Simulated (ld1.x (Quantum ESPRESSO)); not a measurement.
# Pseudopotential generation for Nd: ultrasoft, PBEsol

Aim: build the potential from the settings below, then test how well it stands in for the atom: other configurations, scattering, ghost states and the plane-wave cutoff that it needs.

Program: ld1.x (Quantum ESPRESSO) 7.5. Reference atom: PBEsol, scalar-relativistic, spherical and spin-unpolarised. All values are calculated.

### Step 1. The design

The settings as typed:

| Property | Result |
| --- | --- |
| element | neodymium (Nd, Z = 60) |
| type | ultrasoft |
| frozen core | [Kr] 4d10 |
| valence charge | 14 |
| reference configuration | 4f3 5s2 5p6 5d1 6s2 6p0 |
| partial waves | 5s (bound): rcut 1.95, rcutus 2.55 bohr; 6s (bound): rcut 1.95, rcutus 2.55 bohr; 5p (bound): rcut 2.75, rcutus 2.90 bohr; 6p (bound, empty): rcut 2.75, rcutus 2.90 bohr; 5d (bound): rcut 1.65, rcutus 2.05 bohr; 5d channel at 0.2 Ry: rcut 1.65, rcutus 2.05 bohr; 4f (bound): rcut 1.00, rcutus 1.30 bohr; 4f channel at 0.6 Ry: rcut 1.00, rcutus 1.30 bohr |
| local potential | all-electron potential smoothed inside 2.35 bohr (lloc = -1) |
| core correction | Bessel-smoothed model core inside 0.70 bohr |
| augmentation charge | PSQ, radius 0.85 bohr |

An earlier all-electron run gives the scale for the radii.

All-electron outer shells of the reference configuration (PBEsol, scalar-relativistic, ld1.x):

```json
{"shell": "4p", "level (eV)": "-232.46", "outermost node (bohr)": "0.32", "outermost maximum (bohr)": "0.59"}
{"shell": "4d", "level (eV)": "-123.03", "outermost node (bohr)": "0.29", "outermost maximum (bohr)": "0.62"}
{"shell": "5s", "level (eV)": "-43.72", "outermost node (bohr)": "0.72", "outermost maximum (bohr)": "1.31"}
{"shell": "5p", "level (eV)": "-24.68", "outermost node (bohr)": "0.77", "outermost maximum (bohr)": "1.46"}
{"shell": "4f", "level (eV)": "-6.94", "outermost node (bohr)": "–", "outermost maximum (bohr)": "0.65"}
{"shell": "6s", "level (eV)": "-3.89", "outermost node (bohr)": "1.74", "outermost maximum (bohr)": "3.60"}
{"shell": "5d", "level (eV)": "-2.94", "outermost node (bohr)": "0.87", "outermost maximum (bohr)": "2.08"}
{"shell": "6p", "level (eV)": "-1.33", "outermost node (bohr)": "2.07", "outermost maximum (bohr)": "4.74"}
```

### Step 2. Generation

Nd.in

```
 &input
   title='Nd', zed=60., rel=1, dft='PBESOL', iswitch=3,
   config='[Xe] 4f3 5d1 6s2 6p0',
   nld=4, rlderiv=3.15, eminld=-5.0, emaxld=5.0, deld=0.02
 /
 &inputp
   pseudotype=3, tm=.true., lloc=-1, rcloc=2.35,
   nlcc=.true., new_core_ps=.true., rcore=0.70,
   which_augfun='PSQ', rmatch_augfun=0.85,
   file_pseudopw='Nd.UPF', file_wfcaegen='ae.wfc', file_wfcncgen='nc.wfc', file_beta='beta', file_chi='chi', file_wfcusgen='us.wfc'
 /
8
5S  1  0   2.00   0.00  1.95  2.55  0.0
6S  2  0   2.00   0.00  1.95  2.55  0.0
5P  2  1   6.00   0.00  2.75  2.90  0.0
6P  3  1   0.00   0.00  2.75  2.90  0.0
5D  3  2   1.00   0.00  1.65  2.05  0.0
5D  3  2   0.00   0.20  1.65  2.05  0.0
4F  4  3   3.00   0.00  1.00  1.30  0.0
4F  4  3   0.00   0.60  1.00  1.30  0.0
 &test
   configts(1)='4f3 5s2 5p6 5d1 6s2 6p0'
 /
```

Started as:

```console
$ ld1.x < Nd.in > Nd.out
```

The output, Nd.out (without the banner and most projector matrices):

```text
     Program LD1 v.7.5
     --------------------------- All-electron run ----------------------------

     Nd
     scalar relativistic calculation

     atomic number is 60.00
     dft =PBESOL   lsd =0 sic =0 latt =0  beta=0.20 tr2=1.0E-14
     Exchange-correlation= PBESOL
                           (   1   4  10   8   0   0   0)
     mesh =1257 r(mesh) = 100.04854 a.u. xmin = -7.00 dx = 0.01250
     1 Ry =  13.60569312 eV, c = 137.03599908

     n l     nl                  e(Ry)          e(Ha)          e(eV)
     1 0     1S 1( 2.00)     -3189.1466     -1594.5733    -43390.5496
     2 0     2S 1( 2.00)      -516.2535      -258.1267     -7023.9865
     2 1     2P 1( 6.00)      -461.5952      -230.7976     -6280.3232
     3 0     3S 1( 2.00)      -112.4279       -56.2140     -1529.6597
     3 1     3P 1( 6.00)       -95.1936       -47.5968     -1295.1752
     4 0     4S 1( 2.00)       -22.7424       -11.3712      -309.4258
     4 1     4P 1( 6.00)       -17.0856        -8.5428      -232.4610
     3 2     3D 1(10.00)       -71.2705       -35.6353      -969.6850
     5 0     5S 1( 2.00)        -3.2136        -1.6068       -43.7238
     5 1     5P 1( 6.00)        -1.8137        -0.9069       -24.6769
     4 2     4D 1(10.00)        -9.0424        -4.5212      -123.0282
     4 3     4F 1( 3.00)        -0.5103        -0.2552        -6.9431
     5 2     5D 1( 1.00)        -0.2162        -0.1081        -2.9416
     6 0     6S 1( 2.00)        -0.2862        -0.1431        -3.8938
     6 1     6P 1( 0.00)        -0.0975        -0.0487        -1.3263

     final scf error:  4.1E-15 reached in  34 iterations

     Etot =  -19240.804047 Ry,   -9620.402024 Ha, -261784.475306 eV

     Ekin =   20478.181683 Ry,   10239.090842 Ha,  278619.855696 eV
     Encl =  -46713.953908 Ry,  -23356.976954 Ha, -635575.721434 eV
     Eh   =    7431.496892 Ry,    3715.748446 Ha,  101110.666163 eV
     Exc  =    -436.528715 Ry,    -218.264357 Ha,   -5939.275732 eV

     normalization and overlap integrals

     s(1S/1S) =  1.000000  <r> =   0.0236  <r2> =    0.0008  r(max) =   0.0151
     s(2S/2S) =  1.000000  <r> =   0.1010  <r2> =    0.0120  r(max) =   0.0857
     s(2P/2P) =  1.000000  <r> =   0.0888  <r2> =    0.0096  r(max) =   0.0693
     s(3S/3S) =  1.000000  <r> =   0.2665  <r2> =    0.0811  r(max) =   0.2449
     s(3P/3P) =  1.000000  <r> =   0.2646  <r2> =    0.0811  r(max) =   0.2389
     s(4S/4S) =  1.000000  <r> =   0.6065  <r2> =    0.4150  r(max) =   0.5659
     s(4P/4P) =  1.000000  <r> =   0.6418  <r2> =    0.4683  r(max) =   0.5875
     s(3D/3D) =  1.000000  <r> =   0.2418  <r2> =    0.0689  r(max) =   0.1956
     s(5S/5S) =  1.000000  <r> =   1.4474  <r2> =    2.3547  r(max) =   1.3076
     s(5P/5P) =  1.000000  <r> =   1.6838  <r2> =    3.2175  r(max) =   1.4632
     s(4D/4D) =  1.000000  <r> =   0.7034  <r2> =    0.5738  r(max) =   0.6176
     s(4F/4F) =  1.000000  <r> =   0.9998  <r2> =    1.3206  r(max) =   0.6493
     s(5D/5D) =  1.000000  <r> =   2.8874  <r2> =   10.1564  r(max) =   2.0764
     s(6S/6S) =  1.000000  <r> =   4.1946  <r2> =   19.9304  r(max) =   3.5990
     s(6P/6P) =  1.000000  <r> =   5.7471  <r2> =   37.9900  r(max) =   4.7382

     ------------------------ End of All-electron run ------------------------

     --------------------- Generating US pseudopotential ---------------------

      Generating local potential from pseudized AE potential:
      Matching radius rcloc =   2.3500

      Local pseudo, rcloc= 2.353 Estimated cut-off energy=     4.54 Ry

      Computing core charge for nlcc:

       r > 0.71 : true rho core
      Core charge pseudized with two Bessel functions
      Integrated core pseudo-charge :  25.09
      Wfc-us  5S rcutus= 2.536  Estimated cut-off energy=     8.80 Ry
      Wfc-us  6S rcutus= 2.536  Estimated cut-off energy=    17.89 Ry
      Wfc-us  5P rcutus= 2.874  Estimated cut-off energy=    10.51 Ry
      Wfc-us  6P rcutus= 2.874  Estimated cut-off energy=    19.62 Ry
      Wfc-us  5D rcutus= 2.025  Estimated cut-off energy=    26.93 Ry
      Wfc-us  5D rcutus= 2.025  Estimated cut-off energy=    27.64 Ry
      Wfc-us  4F rcutus= 1.291  Estimated cut-off energy=    94.55 Ry
      Wfc-us  4F rcutus= 1.291  Estimated cut-off energy=   106.75 Ry

     Q pseudized with Bessel functions
     Expected ecutrho=     744.5569 due to l1=  3   l2=  3

     ------------------- End of pseudopotential generation -------------------

     [... the all-electron block is printed once more ...]


     Computing logarithmic derivative in   3.15638
     Computing logarithmic derivative in   3.15638
     Computing the partial wave expansion
     R is outside the sphere for l=    0 j= 0.00
     R is outside the sphere for l=    0 j= 0.00
     R is outside the sphere for l=    1 j= 0.00
     R is outside the sphere for l=    1 j= 0.00
     R is outside the sphere for l=    2 j= 0.00
     R is outside the sphere for l=    2 j= 0.00
     R is outside the sphere for l=    3 j= 0.00
     R is outside the sphere for l=    3 j= 0.00

     ---------------------- Testing the pseudopotential ----------------------

     Nd
     scalar relativistic calculation

     atomic number is 60.00   valence charge is 14.00
     dft =PBESOL   lsd =0 sic =0 latt =0  beta=0.20 tr2=1.0E-14
     mesh =1257 r(mesh) = 100.04854 xmin = -7.00 dx = 0.01250

     n l     nl             e AE (Ry)        e PS (Ry)    De AE-PS (Ry)
     4 3     4F   1( 3.00)       -0.51031       -0.51028       -0.00004
     1 0     5S   1( 2.00)       -3.21364       -3.21361       -0.00003
     2 1     5P   1( 6.00)       -1.81372       -1.81370       -0.00002
     3 2     5D   1( 1.00)       -0.21620       -0.21619       -0.00001
     2 0     6S   1( 2.00)       -0.28619       -0.28618       -0.00000
     3 1     6P   1( 0.00)       -0.09748       -0.09748       -0.00000

     eps = 5.7E-16  iter =  6

     Etot =  -19240.804047 Ry,   -9620.402024 Ha, -261784.475306 eV
     Etotps =  -197.028681 Ry,     -98.514341 Ha,   -2680.711771 eV

     Ekin =      41.136249 Ry,      20.568124 Ha,     559.687180 eV
     Encl =    -232.228790 Ry,    -116.114395 Ha,   -3159.633657 eV
     Ehrt =      98.294181 Ry,      49.147091 Ha,    1337.360467 eV
     Ecxc =    -102.871307 Ry,     -51.435654 Ha,   -1399.635435 eV
     (Ecc =     -81.810368 Ry,     -40.905184 Ha,   -1113.086759 eV)
     Epseu=      -1.359014 Ry,      -0.679507 Ha,     -18.490324 eV

     ---------------------- End of pseudopotential test ----------------------
```

Run time: 1.5 s. Hardware: 1 thread, shared host. (Generation and the later configuration tests together.)

Partial waves on a coarse radial grid (AE all-electron, PS pseudo):

| r (bohr) | 6p AE | 6p PS |
| --- | --- | --- |
| 0.145 | 0.0557 | 0.0200 |
| 0.290 | 0.0122 | 0.0767 |
| 0.435 | -0.1036 | 0.1612 |
| 0.580 | -0.0984 | 0.2600 |
| 0.725 | -0.0175 | 0.3578 |
| 0.870 | 0.0748 | 0.4396 |
| 1.015 | 0.1457 | 0.4937 |
| 1.160 | 0.1857 | 0.5126 |
| 1.305 | 0.1964 | 0.4946 |
| 1.450 | 0.1836 | 0.4430 |
| 1.595 | 0.1537 | 0.3657 |
| 1.740 | 0.1124 | 0.2728 |
| 1.885 | 0.0644 | 0.1749 |
| 2.030 | 0.0132 | 0.0808 |
| 2.175 | -0.0385 | -0.0031 |
| 2.320 | -0.0891 | -0.0742 |
| 2.465 | -0.1373 | -0.1329 |
| 2.610 | -0.1825 | -0.1818 |
| 2.755 | -0.2242 | -0.2242 |
| 2.900 | -0.2624 | -0.2624 |
| 3.045 | -0.2970 | -0.2970 |
| 3.190 | -0.3280 | -0.3280 |
| 3.335 | -0.3554 | -0.3554 |
| 3.480 | -0.3794 | -0.3794 |
| 3.625 | -0.4001 | -0.4001 |
| 3.770 | -0.4177 | -0.4177 |

### Step 3. Transferability test

Nd.test.in

```
 &input
   title='Nd', zed=60., rel=1, dft='PBESOL', iswitch=2,
   config='[Xe] 4f3 5d1 6s2 6p0'
 /
 &test
   file_pseudo='Nd.UPF', nconf=8,
   configts(1)='4f3 5s2 5p6 5d1 6s2 6p0',
   configts(2)='4f4 5s2 5p6 5d0 6s2 6p0',
   configts(3)='4f4 5s2 5p6 5d0 6s1 6p0',
   configts(4)='4f4 5s2 5p6 5d0 6s0 6p0',
   configts(5)='4f3 5s2 5p6 5d1 6s1 6p0',
   configts(6)='4f4 5s2 5p6 5d0 6s0 6p1',
   configts(7)='4f4 5s1 5p6 5d0 6s2 6p0',
   configts(8)='4f4 5s2 5p6 5d0 6s1 6p1'
 /
```

Started as:

```console
$ ld1.x < Nd.test.in > Nd.test.out
```

Nd.test.out, the pseudopotential blocks:

```text
     ---------------------- Testing the pseudopotential ----------------------

     Nd
     scalar relativistic calculation

     atomic number is 60.00   valence charge is 14.00
     dft =PBESOL   lsd =0 sic =0 latt =0  beta=0.20 tr2=1.0E-14
     mesh =1257 r(mesh) = 100.04854 xmin = -7.00 dx = 0.01250

     n l     nl             e AE (Ry)        e PS (Ry)    De AE-PS (Ry)
     4 3     4F   1( 3.00)       -0.51031       -0.51028       -0.00004
     1 0     5S   1( 2.00)       -3.21364       -3.21361       -0.00003
     2 1     5P   1( 6.00)       -1.81372       -1.81370       -0.00002
     3 2     5D   1( 1.00)       -0.21620       -0.21619       -0.00001
     2 0     6S   1( 2.00)       -0.28619       -0.28618       -0.00000
     3 1     6P   1( 0.00)       -0.09748       -0.09748       -0.00000

     eps = 6.9E-16  iter =  6

     Etot =  -19240.804047 Ry,   -9620.402024 Ha, -261784.475306 eV
     Etotps =  -197.028681 Ry,     -98.514340 Ha,   -2680.711770 eV

     Ekin =      41.136249 Ry,      20.568125 Ha,     559.687181 eV
     Encl =    -232.228790 Ry,    -116.114395 Ha,   -3159.633657 eV
     Ehrt =      98.294181 Ry,      49.147091 Ha,    1337.360467 eV
     Ecxc =    -102.871307 Ry,     -51.435654 Ha,   -1399.635435 eV
     (Ecc =     -81.810368 Ry,     -40.905184 Ha,   -1113.086759 eV)
     Epseu=      -1.359014 Ry,      -0.679507 Ha,     -18.490324 eV

     ---------------------- End of pseudopotential test ----------------------
```

7 tests gave no usable energy difference (4f4 5s2 5p6 5d0 6s2 6p0; 4f4 5s2 5p6 5d0 6s1 6p0; 4f4 5s2 5p6 5d0 6s0 6p0; 4f3 5s2 5p6 5d1 6s1 6p0; others); the test run stopped with "negative rho".

### Step 4. Scattering by logarithmic derivatives

Taken from the files of the generation run. The phase is arctan(r·u′/u) with u = r·R, unwrapped, with energies in Ry. A pole is an energy at which the radial function vanishes at the test radius. The pseudo phase is shifted by a multiple of π to meet the all-electron one at the reference energy. Levels narrower than the energy grid can be missing from the poles. Left out: p, where the overlap operator is not positive , so their phases aren't trusted. The last column is the largest difference on the grid between −1 and +1 Ry.

```tsv
channel	radius (bohr)	reference (Ry)	poles AE	poles PS	window around the reference with phases within 0.05 rad (Ry)	largest difference near zero (rad)
s	3.16	-0.29	-3.17, 2.08	-3.17, 2.09	below 4.7	0.001
d	3.16	-0.22	0.40	0.40	the whole range	0.000
f	3.16	-0.51	-0.48, 2.88	-0.48, 2.89	below 4.6	0.000
```

Phases (rad) along the scan:

| E (Ry) | s AE | s PS | d AE | d PS |
| --- | --- | --- | --- | --- |
| -5.00 | 1.411 | 1.411 | 1.426 | 1.426 |
| -4.48 | 1.398 | 1.398 | 1.417 | 1.417 |
| -3.96 | 1.376 | 1.376 | 1.406 | 1.406 |
| -3.44 | 1.301 | 1.301 | 1.393 | 1.393 |
| -2.92 | -1.732 | -1.732 | 1.376 | 1.376 |
| -2.40 | -1.788 | -1.788 | 1.352 | 1.352 |
| -1.88 | -1.836 | -1.836 | 1.316 | 1.315 |
| -1.36 | -1.908 | -1.908 | 1.250 | 1.250 |
| -0.84 | -2.053 | -2.053 | 1.080 | 1.080 |
| -0.32 | -2.497 | -2.497 | -0.216 | -0.216 |
| 0.20 | -3.822 | -3.822 | -1.473 | -1.473 |
| 0.72 | -4.412 | -4.412 | -1.666 | -1.666 |
| 1.24 | -4.589 | -4.588 | -1.790 | -1.790 |
| 1.76 | -4.675 | -4.674 | -1.976 | -1.978 |
| 2.28 | -4.732 | -4.731 | -2.575 | -2.586 |
| 2.80 | -4.780 | -4.778 | -4.001 | -4.013 |
| 3.32 | -4.830 | -4.826 | -4.430 | -4.435 |
| 3.84 | -4.896 | -4.887 | -4.569 | -4.572 |
| 4.36 | -5.011 | -4.988 | -4.640 | -4.643 |
| 4.88 | -5.321 | -5.230 | -4.686 | -4.690 |

### Step 5. Cutoff and ghost test in a Bessel basis

This step uses the generator's waves and projectors in a separate script. Basis: spherical Bessel functions vanishing at 20 bohr, q² up to the cutoff; potential fixed at the reference.

No cutoffs are read. The overlap operator is not positive in p (lowest eigenvalue -0.240), so the test is not defined there. The ghost test is not conclusive.

### Step 6. What came out

| quantity | value |
| --- | --- |
| cutoffs | not determined |
| bound ghosts | not determined |
| configuration tests | no usable energy difference |
| largest phase difference near zero energy, channels read | 0.001 rad |
| lowest eigenvalue of the overlap (Bessel basis) | -0.240 (p) |
| density cutoff estimated by the generator | 745 Ry |

The overlap operator is not positive definite in p, so a plane-wave run would break down once the basis is large enough. The test run broke off, so later configurations gave nothing; no test gave an energy difference. No cutoffs are read. Ghosts could not be judged. Near zero energy the phases of the channels with partial waves that could be evaluated agree within 0.001 rad.
